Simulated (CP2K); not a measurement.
# GFN2-xTB run of C2H3BClNO2 (SMILES BOC(Cl)OC#N)

Aim: the energy change on altering one bond length of C2H3BClNO2 at GFN2-xTB, from 2 runs. 

Program for the calculation: CP2K 2026.2.

3 further runs of the same task are left out: 1 that didn't finish, 2 set aside as unsound or not needed.

## Step 1: Starting point

C2H3BClNO2 has 10 atoms, charge 0, and is taken as a singlet. SMILES: `BOC(Cl)OC#N`. Geometry: a rough force-field guess. This is one conformer, not always the lowest.

Bond lengths: B1–O2 1.515 Å, O2–C3 1.415 Å, C3–Cl4 1.701 Å, C3–O5 1.416 Å, O5–C6 1.387 Å, C6–N7 1.159 Å, B1–H8 1.217 Å, B1–H9 1.146 Å, C3–H10 1.167 Å. Some angles: B1–O2–C3 111.4°, O2–C3–Cl4 109.2°, O2–C3–O5 110.4°, Cl4–C3–O5 111.3°, C3–O5–C6 122.1°, O5–C6–N7 177.9°, O2–B1–H8 117.3°, O2–B1–H9 119.8°, O2–C3–H10 110.4°, Cl4–C3–H10 103.4°.

## Step 2: Energy and gradient at GFN2-xTB

gas.inp reads:

```
&GLOBAL
    PROJECT gas
    RUN_TYPE ENERGY_FORCE
    PRINT_LEVEL MEDIUM
&END GLOBAL

&FORCE_EVAL
    METHOD Quickstep
    &DFT
        &QS
            METHOD XTB
            EPS_DEFAULT 1.0E-10
            &XTB
                GFN_TYPE TBLITE
                &TBLITE
                    METHOD GFN2
                &END TBLITE
                CHECK_ATOMIC_CHARGES F
            &END XTB
        &END QS
        ! no periodic images
        &POISSON
            PERIODIC NONE
            POISSON_SOLVER ANALYTIC
        &END POISSON
        ! self-consistent field
        &SCF
            SCF_GUESS ATOMIC
            EPS_SCF 1.0E-06
            MAX_SCF 150
            ADDED_MOS 4
            &DIAGONALIZATION
                ALGORITHM STANDARD
            &END DIAGONALIZATION
            &MIXING
                METHOD DIRECT_P_MIXING
                ALPHA 0.4
            &END MIXING
        &END SCF
        &PRINT
            &MOMENTS
                PERIODIC F
                REFERENCE COM
                MAX_MOMENT 1
            &END MOMENTS
            &MO ON
                ENERGIES T
                OCCUPATION_NUMBERS T
                NDIGITS 6
                &EACH
                    QS_SCF 0
                &END EACH
                ADD_LAST NUMERIC
            &END MO
            &HIRSHFELD OFF
            &END HIRSHFELD
        &END PRINT
    &END DFT
    &SUBSYS
        &CELL
            ABC 15.9 16.6 15.5
            PERIODIC NONE
        &END CELL
        &COORD
            B      0.970100    -1.410400    -0.601000
            O     -0.405500    -1.407900     0.033400
            C     -0.694800    -0.158800     0.631000
            Cl    -1.991800    -0.343200     1.715800
            O     -0.987100     0.807900    -0.361300
            C     -0.282400     1.997700    -0.462200
            N      0.342100     2.970000    -0.556200
            H      1.057800    -1.007800    -1.746600
            H      1.888200    -1.675900     0.031000
            H      0.186400     0.177400     1.319000
        &END COORD
        &TOPOLOGY
            &CENTER_COORDINATES
            &END CENTER_COORDINATES
        &END TOPOLOGY
    &END SUBSYS
    &PRINT
        &FORCES ON
        &END FORCES
    &END PRINT
&END FORCE_EVAL
```

The run is started by

```sh
$ OMP_NUM_THREADS=1 cp2k.psmp -i gas.inp -o gas.out
```

Log:

```text
CP2K| version string:                                       CP2K version 2026.2
[...]
 GLOBAL| Method name                                                        CP2K
[...]
 GLOBAL| Run type                                                   ENERGY_FORCE
[...]
                             - Atoms:                                         10
[...]
                             - Spherical basis functions:                     36
[...]
 Number of electrons:                                                         38
[...]
  *** SCF run converged in    23 steps ***
[...]
  Fermi energy:                                                -0.36078132245810
[...]
 TB_DIPOLE| Moment [Debye]          2.14291526      -0.85547106       0.01382160
 TB_DIPOLE| Derivative [a.u.]       0.00000000       0.00000000       0.00000000
[...]
 ENERGY| Total FORCE_EVAL ( QS ) energy [hartree]            -22.596320631171082
 FORCES| Atomic forces [hartree/bohr]
 FORCES|   Atom     x               y               z               |f|
 FORCES|      1 -4.72395098E-02  1.16526053E-02 -7.60851313E-03   4.92467661E-02
 FORCES|      2  4.01462127E-02  3.51238377E-02 -7.39792689E-03   5.38528708E-02
 FORCES|      3  4.76621978E-02 -1.01466659E-02 -6.27179246E-03   4.91322227E-02
 FORCES|      4 -2.37595599E-02 -3.29928994E-03  9.03792699E-03   2.56336912E-02
 FORCES|      5  3.40297882E-02  5.68506189E-02 -1.17488866E-03   6.62676370E-02
 FORCES|      6 -7.39250115E-03 -3.11022721E-02  8.00131920E-03   3.29548405E-02
 FORCES|      7 -2.88175903E-02 -4.13284173E-02  3.37973332E-03   5.04966750E-02
 FORCES|      8 -3.40499386E-03 -9.04286884E-03  1.75582478E-02   2.00414452E-02
 FORCES|      9  5.01069425E-03 -4.72503767E-03  7.73802180E-03   1.03590549E-02
 FORCES|     10 -1.62347379E-02 -3.98251015E-03 -2.32621279E-02   2.86453085E-02
 FORCES| Sum     2.49800181E-16 -3.40005801E-16  9.36750677E-17
 FORCES| Total atomic force                                       4.32179469E-16
[...]
```

Wall time 0.28 s (1 thread of Arm Neoverse V1, shared host).

## Step 3: The distorted shape, same level

qs.inp reads:

```
&GLOBAL
  PROJECT_NAME qs
  RUN_TYPE ENERGY_FORCE
  PRINT_LEVEL MEDIUM
&END GLOBAL
&FORCE_EVAL
  METHOD QS
  &DFT
    CHARGE 0
    MULTIPLICITY 1
    &QS
      METHOD XTB
      EPS_DEFAULT 1.0E-10
      &XTB
        GFN_TYPE TBLITE
        &TBLITE
          METHOD GFN2
        &END TBLITE
        CHECK_ATOMIC_CHARGES F
      &END XTB
    &END QS
    &POISSON
      PERIODIC NONE
      POISSON_SOLVER ANALYTIC
    &END POISSON
    # SCF settings
    &SCF
      SCF_GUESS ATOMIC
      EPS_SCF 1.0E-06
      MAX_SCF 150
      ADDED_MOS 4
      &DIAGONALIZATION
        ALGORITHM STANDARD
      &END DIAGONALIZATION
      &MIXING
        METHOD DIRECT_P_MIXING
        ALPHA 0.4
      &END MIXING
    &END SCF
    # extra output
    &PRINT
      &MOMENTS
        PERIODIC F
        REFERENCE COM
        MAX_MOMENT 1
      &END MOMENTS
      &MO ON
        ENERGIES T
        OCCUPATION_NUMBERS T
        NDIGITS 6
        &EACH
          QS_SCF 0
        &END EACH
        ADD_LAST NUMERIC
      &END MO
      &HIRSHFELD OFF
      &END HIRSHFELD
    &END PRINT
  &END DFT
  # structure
  &SUBSYS
    &CELL
      ABC [angstrom] 16.1 16.7 15.5
      PERIODIC NONE
    &END CELL
    &COORD
      B      0.786513    -1.357310    -0.727377
      O     -0.589087    -1.354810    -0.092977
      C     -0.878387    -0.105710     0.504623
      Cl    -2.175387    -0.290110     1.589423
      O     -1.170687     0.860990    -0.487677
      C     -0.465987     2.050790    -0.588577
      N      0.158513     3.023090    -0.682577
      H      0.874213    -0.954710    -1.872977
      H      1.888200    -1.675900     0.031000
      H      0.002813     0.230490     1.192623
    &END COORD
    &TOPOLOGY
      &CENTER_COORDINATES
      &END CENTER_COORDINATES
    &END TOPOLOGY
  &END SUBSYS
  &PRINT
    &FORCES ON
    &END FORCES
  &END PRINT
&END FORCE_EVAL
```

The run is started by

```sh
$ OMP_NUM_THREADS=1 cp2k.psmp -i qs.inp > qs.out 2>&1
```

Log:

```text
CP2K| version string:                                       CP2K version 2026.2
[...]
 GLOBAL| Method name                                                        CP2K
[...]
 GLOBAL| Run type                                                   ENERGY_FORCE
[...]
                             - Atoms:                                         10
[...]
                             - Spherical basis functions:                     36
[...]
 Number of electrons:                                                         38
[...]
  *** SCF run converged in    23 steps ***
[...]
  Fermi energy:                                                -0.36188726009311
[...]
 TB_DIPOLE| Moment [Debye]          1.94416647      -0.77115825      -0.08860181
 TB_DIPOLE| Derivative [a.u.]       0.00000000       0.00000000       0.00000000
[...]
 ENERGY| Total FORCE_EVAL ( QS ) energy [hartree]            -22.583573126505371
 FORCES| Atomic forces [hartree/bohr]
 FORCES|   Atom     x               y               z               |f|
 FORCES|      1 -7.02298914E-03 -2.05500845E-03  2.46777421E-02   2.57397823E-02
 FORCES|      2  4.57580912E-02  3.41825554E-02 -8.53564240E-03   5.77503869E-02
 FORCES|      3  4.78500513E-02 -9.25182794E-03 -5.44550822E-03   4.90395482E-02
 FORCES|      4 -2.39748885E-02 -3.33535609E-03  9.14334997E-03   2.58750986E-02
 FORCES|      5  3.39560595E-02  5.65184712E-02 -1.25118915E-03   6.59463194E-02
 FORCES|      6 -7.15970145E-03 -3.08438753E-02  8.04493925E-03   3.26699712E-02
 FORCES|      7 -2.89402715E-02 -4.14240548E-02  3.35327199E-03   5.06432233E-02
 FORCES|      8 -9.62888411E-04 -9.97354762E-03  1.94348874E-02   2.18658102E-02
 FORCES|      9 -4.31858559E-02  1.03236109E-02 -2.60545596E-02   5.14823772E-02
 FORCES|     10 -1.63176071E-02 -4.14096720E-03 -2.33672914E-02   2.88000385E-02
 FORCES| Sum    -8.32667268E-17  2.39391840E-16 -1.97758476E-16
 FORCES| Total atomic force                                       3.21481283E-16
[...]
```

It took 0.28 s on 1 thread of Arm Neoverse V1, shared host.

## Step 4: What came out

At GFN2-xTB:

| quantity | value |
| --- | --- |
| first shape: total energy | -22.59632 Eh |
| first shape: dipole moment (from atomic charges alone) | 2.31 D |
| first shape: HOMO energy | -12.28 eV |
| first shape: LUMO energy | -8.94 eV |
| first shape: HOMO–LUMO gap | 3.34 eV |
| first shape: largest force on an atom | 3.408 eV/Å |
| distorted shape: total energy | -22.58357 Eh |
| distorted shape: dipole moment (from atomic charges alone) | 2.09 D |
| distorted shape: HOMO energy | -12.29 eV |
| distorted shape: LUMO energy | -8.97 eV |
| distorted shape: HOMO–LUMO gap | 3.32 eV |
| distorted shape: largest force on an atom | 3.391 eV/Å |
| energy change with the B1–H9 bond stretched from 1.146 to 1.375 Å | 0.347 eV |

In words: With the B1–H9 bond stretched from 1.146 to 1.375 Å the energy rises by 0.35 eV (8.0 kcal/mol). The first shape isn't relaxed at this level, so the change isn't measured from a minimum. The largest force (first shape) is 3.41 eV/Å: the shape isn't a stationary point for this species at this level. The dipole (first shape) comes from point charges on the atoms alone, without atomic dipoles, so it is partial. The dipole (distorted shape) comes from point charges on the atoms alone, without atomic dipoles, so it is partial.
